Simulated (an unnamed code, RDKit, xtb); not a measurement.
# C3H12GeSi: which of the isomers drawn lies lowest?, part 2 of 2

A sample of isomers of C3H12GeSi is drawn. Aim: find which of them has the lowest free energy at 298.15 K, then its properties. The sample is small against all isomers, and the most stable one of this formula need not be in it.

xtb, the unnamed code and PySCF; isolated molecules. Earlier steps stand in the parts before.

## 7. Are they minima? Harmonic frequencies

The lowest few in one piece go on as finalists (c012a drops out). In this search the thermal terms come from GFN2-xTB at its own nearest minimum. The first, c320a:

The input, start.xyz:

```xyz
17
c320a
C     -2.293155     0.688137    -0.481647
C      0.274024     1.366278     1.297102
C      0.363446    -1.063758    -0.776832
Ge    -0.770409    -0.080689     0.484961
Si    -1.558136    -1.561459     2.186444
H     -1.933479     1.371664    -1.266228
H     -2.893554    -0.100823    -0.958023
H     -2.944003     1.255076     0.200148
H      0.638124     2.050903     0.515526
H     -0.339704     1.943102     2.004548
H      1.143230     0.965401     1.838995
H     -0.199616    -1.877247    -1.257527
H      0.728678    -0.383709    -1.561870
H      1.233317    -1.500039    -0.264144
H     -2.439142    -0.841977     3.161767
H     -0.417165    -2.157611     2.953166
H     -2.351580    -2.687340     1.596606
```

Started as:

```console
$ xtb start.xyz --gfn 2 --ohess tight
```

Log, cut to the lines that bear on the results:

```text
* xtb version 6.7.1
[...]
          :  # basis functions                  44          :
[...]
          :  # electrons                        32          :
[...]
          :  Hamiltonian                  GFN2-xTB          :
[...]
          :  net charge                          0          :
          :  unpaired electrons                  0          :
[...]
   *** convergence criteria satisfied after 12 iterations ***
[...]
   *** GEOMETRY OPTIMIZATION CONVERGED AFTER 8 ITERATIONS ***
[...]
   *** convergence criteria satisfied after 3 iterations ***
[...]
         ::                     SUMMARY                     ::
         :::::::::::::::::::::::::::::::::::::::::::::::::::::
         :: total energy             -16.181737521103 Eh    ::
         :: gradient norm              0.000086657787 Eh/a0 ::
         :: HOMO-LUMO gap              4.812147591350 eV    ::
         ::.................................................::
         :: SCC energy               -16.386934580187 Eh    ::
         :: -> isotropic ES            0.013990387127 Eh    ::
         :: -> anisotropic ES          0.006686693795 Eh    ::
         :: -> anisotropic XC          0.009605650553 Eh    ::
         :: -> dispersion             -0.010949046866 Eh    ::
         :: repulsion energy           0.205197059083 Eh    ::
         :: add. restraining           0.000000000000 Eh    ::
         :: total charge               0.000000000000 e     ::
         :::::::::::::::::::::::::::::::::::::::::::::::::::::
[...]
        16        2.0000           -0.3682754             -10.0213 (HOMO)
        17                         -0.1914322              -5.2091 (LUMO)
[...]
molecular dipole:
                 x           y           z       tot (Debye)
 q only:       -0.111      -0.209       0.240
   full:        0.041       0.078      -0.090       0.320
molecular quadrupole (traceless):
[...]
          | TOTAL ENERGY              -16.181737521111 Eh   |
          | TOTAL ENTHALPY            -16.038031815982 Eh   |
          | TOTAL FREE ENERGY         -16.086268057020 Eh   |
          | GRADIENT NORM               0.000086661062 Eh/α |
[...]
```

## 8. Zero-point energy and free-energy terms

As xtb prints them, at 298.15 K, with its own treatment of low modes:

```
label                         SMILES     spin  lowest mode (cm⁻¹)  zero-point (kcal/mol)  G − E (kcal/mol)
c320a  [CH3][Ge]([CH3])([CH3])[SiH3]  singlet                  21                   82.4              59.9
c614c            CC[SiH2][GeH2][CH3]  singlet                  26                   82.6              60.4
c516b      C[CH2][Ge@H]([CH3])[SiH3]  singlet                  24                   82.3              59.6
c740a              CC(C)[SiH2][GeH3]  singlet                 40i                   82.2              61.1
c270a        C[CH2][GeH2][CH2][SiH3]  singlet                  51                   81.0              59.0
```

c740a keeps an imaginary mode, a small one that points to a nearly free motion; the harmonic terms are rough for it.

## 9. Last filter: a higher level

Each finalist gets a single point at CCSD(T)/def2-SVP + MP2/def2-TZVPP - MP2/def2-SVP.

c320a, CCSD(T)/def2-SVP:

The input, input.yaml:

```yaml
crystal:
  periodic: [false, false, false]
  atoms:
    - symbol: C
      position_ang: [-2.293155, 0.688137, -0.481647]
    - symbol: C
      position_ang: [0.274024, 1.366278, 1.297102]
    - symbol: C
      position_ang: [0.363446, -1.063758, -0.776832]
    - symbol: Ge
      position_ang: [-0.770409, -0.080689, 0.484961]
    - symbol: Si
      position_ang: [-1.558136, -1.561459, 2.186444]
    - symbol: H
      position_ang: [-1.933479, 1.371664, -1.266228]
    - symbol: H
      position_ang: [-2.893554, -0.100823, -0.958023]
    - symbol: H
      position_ang: [-2.944003, 1.255076, 0.200148]
    - symbol: H
      position_ang: [0.638124, 2.050903, 0.515526]
    - symbol: H
      position_ang: [-0.339704, 1.943102, 2.004548]
    - symbol: H
      position_ang: [1.143230, 0.965401, 1.838995]
    - symbol: H
      position_ang: [-0.199616, -1.877247, -1.257527]
    - symbol: H
      position_ang: [0.728678, -0.383709, -1.561870]
    - symbol: H
      position_ang: [1.233317, -1.500039, -0.264144]
    - symbol: H
      position_ang: [-2.439142, -0.841977, 3.161767]
    - symbol: H
      position_ang: [-0.417165, -2.157611, 2.953166]
    - symbol: H
      position_ang: [-2.351580, -2.687340, 1.596606]
basis:
  gaussian:
    orbitals: def2-SVP
correlation:
  method: ccsd_t
  frozen_orbitals: {Si: 5, Ge: 9, C: 1, H: 0}
```

Started as:

```console
$ dft run input.yaml --threads 4 --pin off --max-ram 7830MiB --events-out events.jsonl --progress --plain --runs-dir runs
```

Log, cut to the lines that bear on the results:

```text
Warning: RAYON_NUM_THREADS=4 ignored (pool sized by the plan → 4); use --threads N
Functional definition: HF
  name "HF"
[...]
1550 factors; integrals over basis functions are off by at most 1.0e-3 eV
[...]
mean field -67605.73520162 eV, -2484.4649438464 hartree, gradient 2.6e-6 eV, S^2 0.000000; 0 other end points of the search recorded, 0 dependent functions left out
17 core orbitals not correlated: weight in the atoms' cores, before any rotation towards them, 1.000 or more for the frozen orbitals, at most 0.000 for the correlated occupied ones
reference -67605.73520162 eV, -2484.4649438464 hartree; 21, 21 occupied and 114, 114 virtual orbitals, 1550 factors
second order -21.20592054 eV of doubles, -0.00000000 eV of singles
cycle   1  -22.34154731 eV  change    -1.1e0 eV  update   1.0e-1
[...]
cycle   8  -23.12328162 eV  change    3.4e-6 eV  update   2.0e-5
perturbative correction -0.67506693 eV, -0.0248082522 hartree
Total energy: -67629.53355017 eV, -2485.3395170246 hartree
```

Run time: 31 s. Hardware: 4 threads of Arm Neoverse V1, shared host; peak memory 1.3 GiB.

## 10. c320a at MP2/def2-TZVPP

The input, input.yaml:

```yaml
crystal:
  periodic: [false, false, false]
  atoms:
    - {symbol: C, position_ang: [-2.293155, 0.688137, -0.481647]}
    - {symbol: C, position_ang: [0.274024, 1.366278, 1.297102]}
    - {symbol: C, position_ang: [0.363446, -1.063758, -0.776832]}
    - {symbol: Ge, position_ang: [-0.770409, -0.080689, 0.484961]}
    - {symbol: Si, position_ang: [-1.558136, -1.561459, 2.186444]}
    - {symbol: H, position_ang: [-1.933479, 1.371664, -1.266228]}
    - {symbol: H, position_ang: [-2.893554, -0.100823, -0.958023]}
    - {symbol: H, position_ang: [-2.944003, 1.255076, 0.200148]}
    - {symbol: H, position_ang: [0.638124, 2.050903, 0.515526]}
    - {symbol: H, position_ang: [-0.339704, 1.943102, 2.004548]}
    - {symbol: H, position_ang: [1.143230, 0.965401, 1.838995]}
    - {symbol: H, position_ang: [-0.199616, -1.877247, -1.257527]}
    - {symbol: H, position_ang: [0.728678, -0.383709, -1.561870]}
    - {symbol: H, position_ang: [1.233317, -1.500039, -0.264144]}
    - {symbol: H, position_ang: [-2.439142, -0.841977, 3.161767]}
    - {symbol: H, position_ang: [-0.417165, -2.157611, 2.953166]}
    - {symbol: H, position_ang: [-2.351580, -2.687340, 1.596606]}
basis:
  gaussian:
    orbitals: def2-TZVPP
correlation:
  method: mp2
  frozen_orbitals: {Si: 5, Ge: 9, C: 1, H: 0}
```

Started as:

```console
$ dft run input.yaml --threads 4 --pin off --max-ram 7830MiB --events-out events.jsonl --progress --plain --runs-dir runs
```

Log:

```text
Warning: RAYON_NUM_THREADS=4 ignored (pool sized by the plan → 4); use --threads N
[... 2 set-up lines as earlier in the session ...]
  exchange = exact_x
  correlation = 0
2016 factors; integrals over basis functions are off by at most 8.4e-4 eV
mean field evaluation 1: about -67614.6359 eV, gradient 4.0e1 eV
mean field evaluation 2: about -67614.8053 eV, gradient 4.0e1 eV
mean field evaluation 4: about -67619.2397 eV, gradient 4.2e0 eV
mean field evaluation 8: about -67619.3071 eV, gradient 2.7e-1 eV
mean field -67619.30741212 eV, -2484.9637133825 hartree, gradient 7.4e-6 eV, S^2 0.000000; 0 other end points of the search recorded, 0 dependent functions left out
17 core orbitals not correlated: weight in the atoms' cores, before any rotation towards them, 1.000 or more for the frozen orbitals, at most 0.000 for the correlated occupied ones
reference -67619.30741212 eV, -2484.9637133825 hartree; 21, 21 occupied and 313, 313 virtual orbitals, 2016 factors
second order -25.47459302 eV of doubles, -0.00000000 eV of singles
Total energy: -67644.78200513 eV, -2485.8998874086 hartree
```

It took 9 s on 4 threads of Arm Neoverse V1, shared host; peak memory 1.2 GiB.

## 11. c614c at CCSD(T)/def2-SVP

The input, input.yaml:

```yaml
basis:
  gaussian:
    orbitals: def2-SVP
crystal:
  periodic: [false, false, false]
  atoms:
    - symbol: C
      position_ang: [0.361358, -2.748729, -0.217975]
    - symbol: C
      position_ang: [1.083502, -1.405239, -0.178779]
    - symbol: C
      position_ang: [-2.669230, 1.732892, 1.673625]
    - symbol: Ge
      position_ang: [-1.569302, 0.110268, 1.651776]
    - symbol: Si
      position_ang: [-0.067670, 0.097455, -0.202262]
    - symbol: H
      position_ang: [1.070816, -3.591276, -0.216857]
    - symbol: H
      position_ang: [-0.263272, -2.846886, -1.120156]
    - symbol: H
      position_ang: [-0.303071, -2.879789, 0.651137]
    - symbol: H
      position_ang: [1.713305, -1.328177, 0.724345]
    - symbol: H
      position_ang: [1.772082, -1.308798, -1.036043]
    - symbol: H
      position_ang: [-0.871857, 0.106218, -1.468986]
    - symbol: H
      position_ang: [0.738086, 1.361689, -0.174161]
    - symbol: H
      position_ang: [-0.765618, 0.020043, 2.970400]
    - symbol: H
      position_ang: [-2.494621, -1.127554, 1.604411]
    - symbol: H
      position_ang: [-3.269770, 1.797885, 0.754899]
    - symbol: H
      position_ang: [-2.030267, 2.625370, 1.737306]
    - symbol: H
      position_ang: [-3.348985, 1.724772, 2.537694]
correlation:
  method: ccsd_t
  frozen_orbitals: {Si: 5, Ge: 9, C: 1, H: 0}
```

Started as:

```console
$ dft run input.yaml --threads 4 --pin off --max-ram 7830MiB --events-out events.jsonl --progress --plain --runs-dir runs
```

Log, cut to the lines that bear on the results:

```text
Warning: RAYON_NUM_THREADS=4 ignored (pool sized by the plan → 4); use --threads N
[... 2 set-up lines as earlier in the session ...]
[...]
1547 factors; integrals over basis functions are off by at most 1.6e-3 eV
[...]
mean field -67605.53986805 eV, -2484.4577654701 hartree, gradient 3.1e-6 eV, S^2 0.000000; 0 other end points of the search recorded, 0 dependent functions left out
17 core orbitals not correlated: weight in the atoms' cores, before any rotation towards them, 1.000 or more for the frozen orbitals, at most 0.000 for the correlated occupied ones
reference -67605.53986805 eV, -2484.4577654701 hartree; 21, 21 occupied and 114, 114 virtual orbitals, 1547 factors
second order -21.15137651 eV of doubles, -0.00000000 eV of singles
cycle   1  -22.32405573 eV  change    -1.2e0 eV  update   1.0e-1
[...]
cycle   8  -23.11806205 eV  change    8.1e-6 eV  update   2.2e-5
perturbative correction -0.67100118 eV, -0.0246588386 hartree
Total energy: -67629.32893128 eV, -2485.3319974189 hartree
```

Run time: 31 s. Hardware: 4 threads of Arm Neoverse V1, shared host; peak memory 1.3 GiB.

## 12. Putting it together

Energies in kcal/mol from c320a; G adds the thermal terms to the CCSD(T)/def2-SVP + MP2/def2-TZVPP - MP2/def2-SVP energy. The columns left of the relaxed level are at the tight-binding geometries.

```
label                         SMILES     spin  GFN2-xTB  HF/STO-3G  r2SCAN-D4/def2-SVP  PBE0-D3(BJ)/def2-SVP  HF/def2-SVP  MP2/def2-SVP  CCSD(T)/def2-SVP + MP2/def2-TZVPP - MP2/def2-SVP     G  share at equilibrium     T1
c320a  [CH3][Ge]([CH3])([CH3])[SiH3]  singlet       0.0        0.0                 0.0                   0.0          0.0           0.0                                               0.0   0.0               100.0 %  0.009
c614c            CC[SiH2][GeH2][CH3]  singlet      -1.5        6.7                 5.8                   5.1          4.5           5.8                                               8.8   9.3               < 0.1 %  0.009
c516b      C[CH2][Ge@H]([CH3])[SiH3]  singlet      -1.7        9.4                 7.9                   7.4          7.1           7.3                                               9.9   9.6               < 0.1 %  0.009
c270a        C[CH2][GeH2][CH2][SiH3]  singlet       5.4       16.6                11.6                  11.8          8.9           9.2                                              12.6  11.7               < 0.1 %  0.009
c740a              CC(C)[SiH2][GeH3]  singlet      -6.1       14.1                11.7                   9.8         10.3           9.7                                              15.4  16.6               < 0.1 %  0.009
```

Lowest found: c320a, `[CH3][Ge]([CH3])([CH3])[SiH3]`, a singlet. Bond lengths: C1–Ge4 1.961 Å, C2–Ge4 1.961 Å, C3–Ge4 1.961 Å, Ge4–Si5 2.389 Å, C1–H6 1.101 Å, C1–H7 1.100 Å, C1–H8 1.100 Å, C2–H9 1.101 Å, C2–H10 1.100 Å, C2–H11 1.100 Å, C3–H12 1.100 Å, C3–H13 1.101 Å, C3–H14 1.100 Å, Si5–H15 1.498 Å, Si5–H16 1.498 Å, Si5–H17 1.498 Å. Some angles: C1–Ge4–C2 109.2°, C1–Ge4–C3 109.2°, C1–Ge4–Si5 109.8°, C2–Ge4–C3 109.2°, C2–Ge4–Si5 109.8°, C3–Ge4–Si5 109.8°, Ge4–C1–H6 109.9°, Ge4–C1–H7 110.9°, Ge4–C1–H8 110.9°, Ge4–C2–H9 109.9°.

```xyz
17

C    -2.2932    0.6881   -0.4816
C     0.2740    1.3663    1.2971
C     0.3634   -1.0638   -0.7768
Ge   -0.7704   -0.0807    0.4850
Si   -1.5581   -1.5615    2.1864
H    -1.9335    1.3717   -1.2662
H    -2.8936   -0.1008   -0.9580
H    -2.9440    1.2551    0.2001
H     0.6381    2.0509    0.5155
H    -0.3397    1.9431    2.0045
H     1.1432    0.9654    1.8390
H    -0.1996   -1.8772   -1.2575
H     0.7287   -0.3837   -1.5619
H     1.2333   -1.5000   -0.2641
H    -2.4391   -0.8420    3.1618
H    -0.4172   -2.1576    2.9532
H    -2.3516   -2.6873    1.5966
```

## 13. Results

What follows sums up all 2 parts.

| quantity | value |
| --- | --- |
| lowest structure found | [CH3][Ge]([CH3])([CH3])[SiH3], singlet |
| next finalist | CC[SiH2][GeH2][CH3], singlet, 9.3 kcal/mol higher in G |
| share at equilibrium, among the finalists | 100.0 % |
| funnel | 40 starts, 40 minima at GFN2-xTB, 18 screening runs, 6 relaxed, 5 ranked |

What this shows: The lowest structure found is `[CH3][Ge]([CH3])([CH3])[SiH3]`. The margin of 9.3 kcal/mol over the next finalist is beyond the usual error of the last level; it says nothing of structures that weren't ranked. HF/STO-3G, r2SCAN-D4/def2-SVP, PBE0-D3(BJ)/def2-SVP, HF/def2-SVP and MP2/def2-SVP already put its bonding pattern lowest among the structures in one piece; GFN2-xTB favours the singlet CC[CH2][GeH2][SiH3] (c012c, not a finalist). 24 minima inside the window were never screened. The search is not exhaustive (a finite list of starts, one conformer a finalist), so a lower isomer can't be ruled out. Only 14 drawn patterns were tried, so whole families of isomers are missing, and the result ranks this sample alone.
